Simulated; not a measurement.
# Al5C3: a trial structure relaxed

Where does this trial cell of Al5C3 go when cell and atoms are let free?

Program: an electronic-structure code. Level of theory: DFT PBE, scalar-relativistic, plane waves, PAW. These are calculated values, not measurements.

## (1) The system as given

Symmetry: I-43m, No. 217, cubic system. Conventional cell: a = 6.343 Å, b = 6.343 Å, c = 6.343 Å, α = 90.00°, β = 90.00°, γ = 90.00°. Around Al (site symmetry 3m) lie 1 Al at 2.06 Å and 3 C at 2.60 Å. Around Al (site symmetry -43m) lie 4 Al at 2.06 Å. C (site symmetry -42m) has 4 Al at 2.60 Å as nearest neighbours.

Coordinates:

```
CELL_PARAMETERS angstrom
-3.17140 3.17140 3.17140
3.17140 -3.17140 3.17140
3.17140 3.17140 -3.17140
ATOMIC_POSITIONS crystal
Al 0.37578 0.37578 0.37578
Al 0.00000 0.00000 0.62422
Al 0.00000 0.62422 0.00000
Al 0.62422 0.00000 0.00000
Al 0.00000 0.00000 0.00000
C 0.00000 0.50000 0.50000
C 0.50000 0.00000 0.50000
C 0.50000 0.50000 0.00000
```

Recipe of the guess: random cell by space group and Wyckoff sites (I-43m, No. 217). Its size is a rough estimate.

## (2) The guess as it stands, on a coarse mesh

The input, input.yaml:

```yaml
crystal:
  lattice:
    - [-3.17140267, 3.17140267, 3.17140267]
    - [3.17140267, -3.17140267, 3.17140267]
    - [3.17140267, 3.17140267, -3.17140267]
  atoms:
    - { symbol: Al, position: [0.3757811, 0.3757811, 0.3757811] }
    - { symbol: Al, position: [0.0, 0.0, 0.6242189] }
    - { symbol: Al, position: [0.0, 0.6242189, 0.0] }
    - { symbol: Al, position: [0.6242189, 0.0, 0.0] }
    - { symbol: Al, position: [0.0, 0.0, 0.0] }
    - { symbol: C, position: [0.0, 0.5, 0.5] }
    - { symbol: C, position: [0.5, 0.0, 0.5] }
    - { symbol: C, position: [0.5, 0.5, 0.0] }
basis:
  ecutwfc: 420
kpoints:
  mp_grid: { grid: [4, 4, 4] }
hamiltonian:
  xc: pbe
scf:
  occupations: { method: gaussian, width: 0.1 }
  lower_state_search: "off"
output:
  forces: true
  stress: true
  eigenvalues: true
```

Started as:

```console
$ dft run input.yaml --threads 1 --pin off --max-ram 2048MiB --backend cpu --events-out ev --progress --plain --runs-dir out
```

What it wrote, shortened:

```text
Warning: RAYON_NUM_THREADS=1 ignored (pool sized by the plan → 1); use --threads N
[...]
Pseudopotentials: kind: paw
Pseudopotential: Al, paw, valence charge 3, recommended cutoff 420 eV (normal), Al.paw
Pseudopotential: C, paw, valence charge 4, recommended cutoff 420 eV (normal), C.paw
Functional definition: PBE
[...]
Crystal: 8 atoms, lattice volume = 127.589 Å³
Basis set: ecut = 420 eV, 2491 PW (Γ), exchange–correlation on 80×80×80 points (8 copies of the dense FFT grid, shifted against one another)
Bands: 22, of which v1, the nominal top of the filled ones, is band 14 counted from 1 (13 counted from 0)
Symmetry: 24 space group operations
Space group: I-43m (ITA 217), of the structure as read, at distance tolerance 5.0e-5 Å
[...]
  atom   3  Al    -3.99571098     3.99571098    -3.99571098
  atom   4  Al     3.99571098    -3.99571098    -3.99571098
  atom   5  Al     0.00000000    -0.00000000     0.00000000
  atom   6  C      0.00000000     0.00000000    -0.00000000
  atom   7  C      0.00000000    -0.00000000     0.00000000
  atom   8  C      0.00000000     0.00000000     0.00000000
[...]
--- Stress (GPa, compression-positive) ---
        2.586169       0.000000       0.000000
        0.000000       2.586169       0.000000
        0.000000      -0.000000       2.586169
  P = ⅓ Tr σ = 2.5862 GPa (25.862 kbar)
--- Band table (eV; the first three rows and the last of 8) ---
  k-point 0: bands = ["-5.8812", "-2.8442", "-2.8442", "-0.7041", "1.1036", "1.1036", "1.1036", "2.4399", "2.4399", "2.4399", "3.7512", "3.7512", "3.7512", "6.1456", "6.1456", "6.1456", "6.5293", "7.8731", "7.8731", "7.8731"]
[...]
```

Wall time 1.4 s (1 thread of Intel Xeon Platinum 8375C at 2.90GHz (Ice Lake), shared host); peak memory 0.45 GiB.

The probe gives pressure 2.6 GPa, largest force 6.92 eV/Å, gap on this mesh none (metal). A cheap, loose relaxation comes first.

## (3) Spin check on a coarse mesh

input.yaml, as its differences from that of step 2:

```diff
@@ -11,5 +11,5 @@
     - { symbol: Al, position: [0.0, 0.0, 0.0] }
-    - { symbol: C, position: [0.0, 0.5, 0.5] }
-    - { symbol: C, position: [0.5, 0.0, 0.5] }
-    - { symbol: C, position: [0.5, 0.5, 0.0] }
+    - { symbol: C, position: [0.0, 0.5, 0.5], spin: 1.0 }
+    - { symbol: C, position: [0.5, 0.0, 0.5], spin: 1.0 }
+    - { symbol: C, position: [0.5, 0.5, 0.0], spin: 1.0 }
 basis:
@@ -27 +27,4 @@
   eigenvalues: true
+  populations: true
+magnetization:
+  spin_polarized: true
```

Started as:

```console
$ dft run input.yaml --threads 1 --pin off --max-ram 2048MiB --backend cpu --events-out ev --progress --plain --runs-dir out
```

What it wrote, shortened:

```text
[...]
SCF converged after 18 iterations
Magnetization: 0.0000 μB (13.5000 up, 13.5000 down)
Absolute magnetization: 0.0000 μB (∫|ρ↑−ρ↓|, with the PAW one-centre terms)
Spin contamination: 0.0000 ħ² per cell (⟨S²⟩ above its minimum at these occupations)
[...]
Free energy (F): -3420.579673 eV
[...]
E sigma→0 (E₀):  -3420.573772 eV
Entropy (-TS):   -0.011801 eV (-1.475 meV/atom)
Fermi energy:    5.646585 eV
[...]
--- Band table (eV; the first three rows and the last of 16) ---
[... band rows left out ...]
[...]
--- Löwdin populations: 8 sites ---
  site symbol       q [e]    m [muB]
     0     Al      2.4341    -0.0000
     1     Al      2.4341    -0.0000
     2     Al      2.4341    -0.0000
     3     Al      2.4341    -0.0000
     4     Al      3.4947    -0.0000
     5      C      4.4953     0.0000
     6      C      4.4953     0.0000
     7      C      4.4953     0.0000
  spilling = 0.010479 (of n_electrons = 27.000000)
```

It took 6.4 s on 1 thread of Intel Xeon Platinum 8375C at 2.90GHz (Ice Lake), shared host; peak memory 0.46 GiB.

Site by site:

```csv
atom,Löwdin electrons
Al1,2.43
Al2,2.43
Al3,2.43
Al4,2.43
Al5,3.49
C6,4.50
C7,4.50
C8,4.50
```

The Löwdin counts miss 0.28 of the 27 electrons, which the atomic orbitals do not span, so they are no charges.

The same cell is solved with trial moments on C. The largest site moment that stays is 0.00 μB and the cell's total 0.00 μB. The workflow keeps spin only above 0.25 μB on a site, so the next run goes without spin.

(Continued in part 2 of 4.)
